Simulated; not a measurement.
**CdS: the cell at several levels of theory**

Aim: relax CdS, CsCl type with PBE and r2SCAN and see how far the functionals disagree on the cell. This is a trial cell built on a prototype, not taken from a measured structure, and it needn't be the compound's ground state.

The runs shown are made with an electronic-structure code. PAW datasets, plane waves, zero pressure. These are computed values for a spin-unpolarised cell that may be hypothetical; none is a measurement.

## 1. The structure to begin with

This is the cell as the run starts from it, not yet at rest; its lengths are not the crystal's.

It is cubic, Pm-3m (No. 221); a = 3.144 Å in the conventional setting, 15.55 Å³ an atom. Cd has 8 S at 2.72 Å; S has 8 Cd at 2.72 Å.

As a file:

```cif
data_structure
_symmetry_space_group_name_H-M 'Pm-3m'
_symmetry_Int_Tables_number 221
_cell_length_a 3.1445
_cell_length_b 3.1445
_cell_length_c 3.1445
_cell_angle_alpha 90.000
_cell_angle_beta 90.000
_cell_angle_gamma 90.000
_cell_volume 31.09
loop_
_atom_site_label
_atom_site_type_symbol
_atom_site_symmetry_multiplicity
_atom_site_Wyckoff_symbol
_atom_site_fract_x
_atom_site_fract_y
_atom_site_fract_z
_atom_site_occupancy
Cd1 Cd 1 a 0.00000 0.00000 0.00000 1
S1 S 1 b 0.50000 0.50000 0.50000 1
```

## 2. Relaxation with PBE

Contents of input.yaml:

```yaml
crystal:
  lattice:
    - [3.144465495, 0.0, 0.0]
    - [0.0, 3.144465495, 0.0]
    - [0.0, 0.0, 3.144465495]
  atoms:
    - { symbol: Cd, position: [0.0, 0.0, 0.0] }
    - { symbol: S, position: [0.5, 0.5, 0.5] }
kpoints:
  mp_grid: { grid: [8, 8, 8] }
hamiltonian:
  xc: pbe
scf:
  occupations: { method: fermi_dirac, width: 0.02 }
relax:
  f_tol: 0.005
  cell: {}
output:
  write_density: true
  write_potential: true
  elf: true
  volumetric_format: npy
```

Launch:

```console
> dft run input.yaml --threads 2 --pin off --max-ram 2211MiB --backend cpu --events-out ev --progress --plain --runs-dir out
```

The program printed:

```text
Warning: RAYON_NUM_THREADS=2 ignored (pool sized by the plan → 2); use --threads N
Engine: dft, aarch64-unknown-linux-gnu
Pseudopotentials: kind: paw
Pseudopotential: Cd, paw, valence charge 20, recommended cutoff 420 eV (normal), Cd.paw
Pseudopotential: S, paw, valence charge 6, recommended cutoff 420 eV (normal), S.paw
Functional definition: PBE
  parameter kappa = 0.804
  parameter beta = 0.06672455060314922
  exchange = pbe_x(kappa = kappa, mu = beta*pi^2/3)
  correlation = pbe_c(beta = beta)
Crystal: 2 atoms, lattice volume = 31.091 Å³
Basis set: ecut = 420 eV, 619 PW (Γ), exchange–correlation on 48×48×48 points (8 copies of the dense FFT grid, shifted against one another)
Bands: 17, of which v1, the nominal top of the filled ones, is band 13 counted from 1 (12 counted from 0)
Symmetry: 48 space group operations
Space group: Pm-3m (ITA 221), of the structure as read, at distance tolerance 3.1e-5 Å
k-points: 35 of 512
Non-local potential: Cd, projectors of the file, l = 0: 3, l = 1: 2, l = 2: 2, l = 3: 1
Non-local potential: S, projectors of the file, l = 0: 2, l = 1: 2, l = 2: 2
PAW form: soft (Blöchl's): semilocal exchange-correlation on the pseudo side does not see the compensation charge
PAW one-centre angular grid: Cd, 590 points (default); XC on 64 Gauss nodes
PAW one-centre angular grid: S, 110 points (default); XC on 64 Gauss nodes
Initial density: superposition of atomic densities (neutral atoms: chi_scale 0, normalization atom), corrected by the library's trained network
Initial wavefunctions: pseudopotential atomic-orbital guess
Functional: x = pbe(κ = 0.804, μ = 0.2195149727645171), c = pbe(β = 0.06672455060314922)
SCF iter   1: F=—  HF=-9155.908925 eV  |F-HF|=—  |Δ(HF+E_count)|=         —  Δρ=2.89e-3  dr2=3.36e-3  ethr=1.77e-3  ⟨swp⟩=4.8  Hψ=2828  notcnv=0
preconditioner: auto → none  [metal: Δε(μ)=0.015 eV  Ē_g=13.516 eV  σ=0.020 eV  W_gap=0.18  n_scr=6 (ndim 8)  ℏωp=28.3 eV  f_vac=0.000  D(μ)=2.09/eV (n_scr^D=26)  sad-step TF]
SCF iter   2: F=—  HF=-9155.908844 eV  |F-HF|=—  |Δ(HF+E_count)|=   8.02e-5  Δρ=1.95e-3  dr2=1.68e-3  ethr=1.29e-5  ⟨swp⟩=1.8  Hψ=947  notcnv=0
SCF iter   3: F=—  HF=-9155.908576 eV  |F-HF|=—  |Δ(HF+E_count)|=   2.69e-4  Δρ=7.64e-4  dr2=1.54e-4  ethr=6.46e-6  ⟨swp⟩=2.0  Hψ=770  notcnv=0
SCF iter   4: F=—  HF=-9155.908536 eV  |F-HF|=—  |Δ(HF+E_count)|=   3.93e-5  Δρ=2.59e-4  dr2=3.41e-5  ethr=5.91e-7  ⟨swp⟩=2.9  Hψ=1206  notcnv=0
SCF iter   5: F=—  HF=-9155.908572 eV  |F-HF|=—  |Δ(HF+E_count)|=   3.57e-5  Δρ=7.58e-5  dr2=2.57e-6  ethr=1.31e-7  ⟨swp⟩=2.1  Hψ=828  notcnv=0
SCF iter   6: F=-9155.908571 eV  HF=-9155.908571 eV  |F-HF|=6.97e-8  |Δ(HF+E_count)|=   5.28e-7  Δρ=1.45e-5  dr2=9.50e-8  ethr=3.85e-10  ⟨swp⟩=5.9  Hψ=3258  notcnv=0
SCF 1 converged in 6 iterations: F = -9155.908571 eV  dr2 = 9.50e-8
relax step   1: F+E_penalty+E_count = -9155.90857141 eV  Δ(F+E_penalty+E_count) = +0.000e0 eV  max|allowed force component| = 7.560e-31 eV/Å  Δτ_max = 0.0000 Å  P = +29.571 GPa  Ω = 31.091 Å³  (6 SCF iters, dr2 threshold 1.00e-7 eV, accepted)
Crystal: 2 atoms, lattice volume = 35.864 Å³
Basis set: ecut = 420 eV, 739 PW (Γ), exchange–correlation on 48×48×48 points (8 copies of the dense FFT grid, shifted against one another)
Initial density: handed on by an earlier stage of this run
Initial wavefunctions: those handed on with the density
iter 1 solved again at ethr=6.58e-5 eV; its pass at ethr=3.10e-3 eV (dr2=1.71e-2 eV) is discarded
SCF iter   1: F=—  HF=-9156.444240 eV  |F-HF|=—  |Δ(HF+E_count)|=         —  Δρ=5.88e-3  dr2=1.73e-2  ethr=6.58e-5  ⟨swp⟩=1.0  Hψ=3801  notcnv=0
preconditioner: auto → none  [insulator: Δε(μ)=0.053 eV  Ē_g=12.781 eV  σ=0.020 eV  W_gap=0.50  n_scr=6 (ndim 8)  ℏωp=26.3 eV  f_vac=0.000  D(μ)=1.68/eV (n_scr^D=18)  ε∞_Penn≈5.2]
SCF iter   2: F=—  HF=-9156.441233 eV  |F-HF|=—  |Δ(HF+E_count)|=   3.01e-3  Δρ=2.39e-3  dr2=2.72e-3  ethr=6.58e-5  ⟨swp⟩=2.0  Hψ=716  notcnv=0
SCF iter   3: F=—  HF=-9156.440842 eV  |F-HF|=—  |Δ(HF+E_count)|=   3.91e-4  Δρ=3.32e-4  dr2=2.02e-5  ethr=1.04e-5  ⟨swp⟩=2.0  Hψ=692  notcnv=0
SCF iter   4: F=—  HF=-9156.440967 eV  |F-HF|=—  |Δ(HF+E_count)|=   1.25e-4  Δρ=1.56e-4  dr2=6.64e-6  ethr=7.76e-8  ⟨swp⟩=2.1  Hψ=992  notcnv=0
SCF iter   5: F=—  HF=-9156.440965 eV  |F-HF|=—  |Δ(HF+E_count)|=   1.46e-6  Δρ=4.98e-5  dr2=1.75e-6  ethr=2.55e-8  ⟨swp⟩=2.4  Hψ=1052  notcnv=0
SCF iter   6: F=-9156.440965 eV  HF=-9156.440965 eV  |F-HF|=4.76e-8  |Δ(HF+E_count)|=   2.71e-7  Δρ=1.15e-5  dr2=7.49e-8  ethr=7.69e-10  ⟨swp⟩=5.9  Hψ=3271  notcnv=0
SCF 2 converged in 6 iterations: F = -9156.440965 eV  dr2 = 7.49e-8
relax step   2: F+E_penalty+E_count = -9156.44096514 eV  Δ(F+E_penalty+E_count) = -5.324e-1 eV  max|allowed force component| = 2.104e-30 eV/Å  Δτ_max = 0.0000 Å  P = +8.734 GPa  Ω = 35.864 Å³  energy of the carried Pulay correction = -1.709e-3 eV  (6 SCF iters, dr2 threshold 2.00e-7 eV, accepted)
Crystal: 2 atoms, lattice volume = 38.324 Å³
iter 1 solved again at ethr=6.05e-6 eV; its pass at ethr=3.10e-3 eV (dr2=1.57e-3 eV) is discarded
SCF iter   1: F=—  HF=-9156.523617 eV  |F-HF|=—  |Δ(HF+E_count)|=         —  Δρ=1.87e-3  dr2=1.54e-3  ethr=6.05e-6  ⟨swp⟩=2.0  Hψ=4032  notcnv=0
preconditioner: auto → none  [metal: Δε(μ)=0.015 eV  Ē_g=12.438 eV  σ=0.020 eV  W_gap=0.18  n_scr=6 (ndim 8)  ℏωp=25.4 eV  f_vac=0.000  D(μ)=3.41/eV (n_scr^D=32)]
SCF iter   2: F=—  HF=-9156.523433 eV  |F-HF|=—  |Δ(HF+E_count)|=   1.84e-4  Δρ=1.08e-3  dr2=5.25e-4  ethr=5.91e-6  ⟨swp⟩=1.0  Hψ=595  notcnv=0
SCF iter   3: F=—  HF=-9156.523381 eV  |F-HF|=—  |Δ(HF+E_count)|=   5.17e-5  Δρ=4.28e-4  dr2=4.40e-5  ethr=2.02e-6  ⟨swp⟩=2.9  Hψ=948  notcnv=0
SCF iter   4: F=—  HF=-9156.523509 eV  |F-HF|=—  |Δ(HF+E_count)|=   1.28e-4  Δρ=9.11e-5  dr2=5.46e-6  ethr=1.69e-7  ⟨swp⟩=2.3  Hψ=1020  notcnv=0
iter 5 did not close the SCF: its close was put off for the readings that it lacked (scf_convergence_deferred on its scf_iter line)
SCF iter   5: F=-9156.523509 eV  HF=-9156.523509 eV  |F-HF|=2.14e-8  |Δ(HF+E_count)|=   4.88e-8  Δρ=1.14e-5  dr2=4.40e-8  ethr=2.10e-8  ⟨swp⟩=1.1  Hψ=611  notcnv=0
SCF iter   6: F=-9156.523509 eV  HF=-9156.523509 eV  |F-HF|=8.51e-10  |Δ(HF+E_count)|=   5.09e-8  Δρ=2.76e-6  dr2=1.67e-9  ethr=1.69e-10  ⟨swp⟩=4.9  Hψ=3228  notcnv=0
SCF 3 converged in 6 iterations: F = -9156.523509 eV  dr2 = 1.67e-9
relax step   3: F+E_penalty+E_count = -9156.52350906 eV  Δ(F+E_penalty+E_count) = -8.254e-2 eV  max|allowed force component| = 2.465e-31 eV/Å  Δτ_max = 0.0000 Å  P = +2.472 GPa  Ω = 38.324 Å³  energy of the carried Pulay correction = -2.499e-3 eV  (6 SCF iters, dr2 threshold 2.00e-7 eV, accepted)
[... 12 lines left out ...]
relax step   4: F+E_penalty+E_count = -9156.53236462 eV  Δ(F+E_penalty+E_count) = -8.856e-3 eV  max|allowed force component| = 1.972e-30 eV/Å  Δτ_max = 0.0000 Å  P = +0.333 GPa  Ω = 39.391 Å³  energy of the carried Pulay correction = -2.824e-3 eV  (6 SCF iters, dr2 threshold 2.00e-7 eV, accepted)
[... 12 lines left out ...]
relax step   5: F+E_penalty+E_count = -9156.53249764 eV  Δ(F+E_penalty+E_count) = -1.330e-4 eV  max|allowed force component| = 3.024e-30 eV/Å  Δτ_max = 0.0000 Å  P = +0.005 GPa  Ω = 39.568 Å³  energy of the carried Pulay correction = -2.877e-3 eV  (6 SCF iters, dr2 threshold 2.00e-7 eV, accepted)
[... 10 lines left out ...]
relax step   6: F+E_penalty+E_count = -9156.53539387 eV  Δ(F+E_penalty+E_count) = -2.896e-3 eV  max|allowed force component| = 2.498e-30 eV/Å  Δτ_max = 0.0000 Å  P = +0.116 GPa  Ω = 39.568 Å³  stress off target by 1.16e-1 GPa  SCF on the basis re-selected at this cell (its energy is not comparable with the rows above)  (6 SCF iters)
[... 14 lines left out ...]
relax step   7: F+E_penalty+E_count = -9156.53540161 eV  Δ(F+E_penalty+E_count) = -7.744e-6 eV  max|allowed force component| = 5.423e-31 eV/Å  Δτ_max = 0.0000 Å  P = +0.006 GPa  Ω = 39.631 Å³  energy of the carried Pulay correction = -1.606e-5 eV  (6 SCF iters, accepted)
iter 1 solved again at ethr=1.76e-8 eV; its pass at ethr=3.10e-3 eV (dr2=4.59e-6 eV) is discarded
SCF iter   1: F=—  HF=-9156.535244 eV  |F-HF|=—  |Δ(HF+E_count)|=         —  Δρ=2.51e-6  dr2=3.04e-9  ethr=1.76e-8  ⟨swp⟩=3.0  Hψ=4481  notcnv=0
preconditioner: auto → none  [metal: Δε(μ)=0.014 eV  Ē_g=12.288 eV  σ=0.020 eV  W_gap=0.17  n_scr=6 (ndim 8)  ℏωp=25.0 eV  f_vac=0.000  D(μ)=3.42/eV (n_scr^D=32)]
SCF iter   2: F=—  HF=-9156.535406 eV  |F-HF|=—  |Δ(HF+E_count)|=   1.63e-4  Δρ=1.07e-6  dr2=6.98e-10  ethr=1.17e-11  ⟨swp⟩=2.4  Hψ=1077  notcnv=0
SCF iter   3: F=—  HF=-9156.535406 eV  |F-HF|=—  |Δ(HF+E_count)|=  5.09e-11  Δρ=6.93e-7  dr2=2.82e-10  ethr=2.68e-12  ⟨swp⟩=1.0  Hψ=595  notcnv=0
iter 4 did not close the SCF: its close was put off for the readings that it lacked (scf_convergence_deferred on its scf_iter line)
SCF iter   4: F=-9156.535406 eV  HF=-9156.535406 eV  |F-HF|=1.82e-12  |Δ(HF+E_count)|=  3.64e-11  Δρ=1.10e-7  dr2=7.22e-12  ethr=1.09e-12  ⟨swp⟩=1.9  Hψ=646  notcnv=0
iter 5 did not close the SCF: its close was put off for the readings that it lacked (scf_convergence_deferred on its scf_iter line)
SCF iter   5: F=-9156.535406 eV  HF=-9156.535406 eV  |F-HF|=0.00e0  |Δ(HF+E_count)|=  3.64e-12  Δρ=3.87e-8  dr2=8.19e-13  ethr=1.00e-12  ⟨swp⟩=1.0  Hψ=595  notcnv=0
iter 6 did not close the SCF: its close was put off for the readings that it lacked (scf_convergence_deferred on its scf_iter line)
SCF iter   6: F=-9156.535406 eV  HF=-9156.535406 eV  |F-HF|=0.00e0  |Δ(HF+E_count)|=    0.00e0  Δρ=2.17e-8  dr2=3.00e-13  ethr=1.00e-12  ⟨swp⟩=1.0  Hψ=595  notcnv=0
iter 7 did not close the SCF: its close was put off for the readings that it lacked (scf_convergence_deferred on its scf_iter line)
SCF iter   7: F=-9156.535406 eV  HF=-9156.535406 eV  |F-HF|=3.64e-12  |Δ(HF+E_count)|=    0.00e0  Δρ=1.18e-8  dr2=8.76e-14  ethr=1.00e-12  ⟨swp⟩=1.0  Hψ=595  notcnv=0
SCF iter   8: F=-9156.535406 eV  HF=-9156.535406 eV  |F-HF|=3.64e-12  |Δ(HF+E_count)|=  3.64e-12  Δρ=4.73e-9  dr2=1.45e-14  ethr=1.00e-12  ⟨swp⟩=2.2  Hψ=1658  notcnv=0
SCF 8 converged in 8 iterations: F = -9156.535406 eV  dr2 = 1.45e-14
relax step   8: F+E_penalty+E_count = -9156.53540632 eV  Δ(F+E_penalty+E_count) = -4.710e-6 eV  max|allowed force component| = 6.245e-31 eV/Å  Δτ_max = 0.0000 Å  P = +0.006 GPa  Ω = 39.631 Å³  stress off target by 6.16e-3 GPa  SCF on the basis re-selected at this cell (its energy is not comparable with the rows above)  (8 SCF iters)
basis re-selected at this cell: Δ(F+E_penalty+E_count) = -4.710e-6 eV, ΔP = -0.000 GPa vs the last step (what re-selecting the basis moved, of the pressure what is left beyond the Pulay correction that the steps carried, after the strain that the cell walked since its last selection, with what the two solves' SCF thresholds leave and, on support functions, any second-order correction that the steps lacked; it is no measure of the basis error at this ecutwfc). This SCF's stress stands 6.16e-3 GPa from its target on what of the cell is left free (relax.cell.stress_tol is 5.00e-2 GPa) and its largest allowed force component is 6.25e-31 eV/Å (relax.f_tol is 5.00e-3 eV/Å): within both
SCF converged after 8 iterations
Free energy (F): -9156.535406 eV
Harris-Foulkes:  -9156.535406 eV  (|F-HF|=3.64e-12)
Internal energy: -9156.531391 eV  (E = F + TS)
E sigma→0 (E₀):  -9156.533399 eV
Entropy (-TS):   -0.004015 eV (-2.008 meV/atom)
Fermi energy:    10.830273 eV
--- Per-component energies (eV) ---
  E_band       = -427.301235
  E_kinetic    = 610.422500
  E_local      = -3461.616955  (includes V_loc(G=0)·N_el)
  E_nonlocal   = 63.426458
  E_hartree    = 1607.701688
  E_xc         = -272.876571
  E_vxc        = -307.786615  (∫ρ·V_xc dr)
  E_paw        = -4684.772152  (= ΣΔE_a)
  E_vpaw       = -547.150017  (= ΣTr[D̂ρ^β])
  E_aug_tail   = 0.000014  (compensation charges beyond the density's cutoff)
  E_ewald      = -3018.816374
  E_smearing   = -0.004015  (= −TS)
  E_closure    = -0.000000  (closes the sum)
  Σ components = -9156.535406   (vs F -9156.535406, Δ=0.00e0)
--- Forces (eV/Å), atoms counted from 1 ---
  atom   1  Cd     0.00000000     0.00000000     0.00000000
  atom   2  S     -0.00000000     0.00000000    -0.00000000
  max |Σ_I F_I| component: 4.93e-31 eV/Å
--- Stress (GPa, compression-positive) ---
        0.006160      -0.000000       0.000000
       -0.000000       0.006160       0.000000
        0.000000       0.000000       0.006160
  P = ⅓ Tr σ = 0.0062 GPa (0.062 kbar)
--- Band table (eV; the first three rows and the last of 35) ---
  k-point 0: bands = ["-91.5791", "-52.6485", "-52.6485", "-52.6485", "-2.5003", "2.1155", "2.1155", "2.6826", "2.6826", "2.6826", "9.6397", "9.6397", "9.6397", "9.8201", "17.4461", "17.4461", "22.4192"]
  k-point 1: bands = ["-91.5791", "-52.6494", "-52.6485", "-52.6485", "-2.3778", "2.1248", "2.1621", "2.6420", "2.6420", "2.6863", "8.0717", "9.7914", "9.7914", "11.1331", "17.5148", "17.8533", "21.3891"]
  k-point 2: bands = ["-91.5790", "-52.6513", "-52.6484", "-52.6484", "-2.0481", "2.1474", "2.2555", "2.5473", "2.5473", "2.6953", "6.5046", "10.1836", "10.1836", "12.2330", "17.7019", "17.7309", "19.7692"]
  k-point 34: bands = ["-91.5785", "-52.6532", "-52.6532", "-52.6532", "-0.0757", "1.9960", "1.9960", "1.9960", "2.8816", "2.8816", "8.8251", "8.8251", "8.8251", "12.6538", "12.6538", "12.6538", "13.6246"]
--- Relaxed structure (6 steps of the walk, 6 accepted, 2 SCFs on fresh bases) ---
  F+E_penalty+E_count = -9156.53540632 eV   max|allowed force component| = 6.245e-31 eV/Å   (the final SCF, on the basis selected at the relaxed cell)
  cell:  # Å, volume = 39.6307 Å³
    - [3.409394587283276, 3.1296361596292583e-34, 3.0774755569687705e-33]
    - [1.3401262529694516e-33, 3.409394587283276, 6.419766481290786e-35]
    - [2.3071035792138758e-33, 6.419766481290786e-35, 3.409394587283276]
  atoms:
    - { symbol: Cd, position: [-1.6843267498042827e-34, 3.190012783722163e-36, 0.0] }
    - { symbol: S, position: [0.5, 0.5, 0.5] }
```

Wall time 6.5 s (2 threads of Arm Neoverse V1, shared host); peak memory 0.31 GiB.

The steps:

```csv
step,energy change (meV/atom),largest force (eV/Å),pressure (GPa),volume (Å³/atom)
1,0.0,0.0000,29.57,15.546
2,-266.2,0.0000,8.73,17.932
3,-307.5,0.0000,2.47,19.162
4,-311.9,0.0000,0.33,19.696
5,-312.0,0.0000,0.01,19.784
6,-313.4,0.0000,0.12,19.784
7,-313.4,0.0000,0.01,19.815
8,-313.4,0.0000,0.01,19.815
```

Step 6 solves the same cell on a plane-wave basis chosen anew, so the energy can jump there without a move.

The table lists every geometry solved, with passes on a fresh basis, whose energies don't compare exactly with the rows above.

|  | before | after | change |
| --- | --- | --- | --- |
| a (Å) | 3.144 | 3.409 | +8.43 % |
| volume (Å³/atom) | 15.546 | 19.815 | +27.47 % |
| shortest distance (Å) | 2.723 | 2.953 | +8.43 % |
| space group | Pm-3m | Pm-3m | same |

Density in a lattice plane of the grid's cell (edges 3.41 and 3.41 Å, at 0.000 of the third edge), which holds Cd.

Values in e/Å³, 12 rows by 12 columns:
```
18.71 13.18  4.81  1.15  0.24  0.11  0.08  0.11  0.24  1.15  4.81 13.18
 6.83  4.81  1.80  0.53  0.17  0.10  0.08  0.10  0.17  0.53  1.80  4.81
 1.56  1.15  0.53  0.24  0.12  0.09  0.08  0.09  0.12  0.24  0.53  1.15
 0.28  0.24  0.17  0.12  0.10  0.09  0.09  0.09  0.10  0.12  0.17  0.24
 0.12  0.11  0.10  0.09  0.09  0.09  0.09  0.09  0.09  0.09  0.10  0.11
 0.08  0.08  0.08  0.08  0.09  0.09  0.10  0.09  0.09  0.08  0.08  0.08
 0.12  0.11  0.10  0.09  0.09  0.09  0.09  0.09  0.09  0.09  0.10  0.11
 0.28  0.24  0.17  0.12  0.10  0.09  0.09  0.09  0.10  0.12  0.17  0.24
 1.56  1.15  0.53  0.24  0.12  0.09  0.08  0.09  0.12  0.24  0.53  1.15
 6.83  4.81  1.80  0.53  0.17  0.10  0.08  0.10  0.17  0.53  1.80  4.81
18.71 13.18  4.81  1.15  0.24  0.11  0.08  0.11  0.24  1.15  4.81 13.18
26.58 18.71  6.83  1.56  0.28  0.12  0.08  0.12  0.28  1.56  6.83 18.71
```
Columns run along the first of these edges and rows up along the second, over one cell in 12 and 12 even steps from the bottom left corner. Atoms in the plane (fractional): Cd at (1.00, 1.00).

ELF in the same plane.

Ten even steps from ' ' (0.07) to '@' (0.92):
```
@@%%##**++==::..                  ..::==++**##%%
####**++==--::..                  ..::--==++**##
**++++==--::....                  ....::--==++++
======--::....                      ....::--====
----::::....                          ....::::--
........                                  ......
                                                
                                                
                                                
                                                
                                                
                                                
                                                
........                                  ......
----::::....                          ....::::--
======--::....                      ....::--====
**++++==--::....                  ....::--==++++
####**++==--::..                  ..::--==++**##
@@%%##**++==::..                  ..::==++**##%%
@@@@%%**++==--::..              ..::--==++**%%@@
```
Columns run along the first of these edges and rows up along the second, over one cell in 24 and 20 even steps from the bottom left corner. Atoms in the plane (fractional): Cd at (1.00, 1.00).

Both are smooth fields of the valence electrons: close to the nuclei they are not physical.

The highest ELF values outside the cores: 0.86 in the shell around S, 0.8 Å from S.

(Continued in part 2 of 2.)
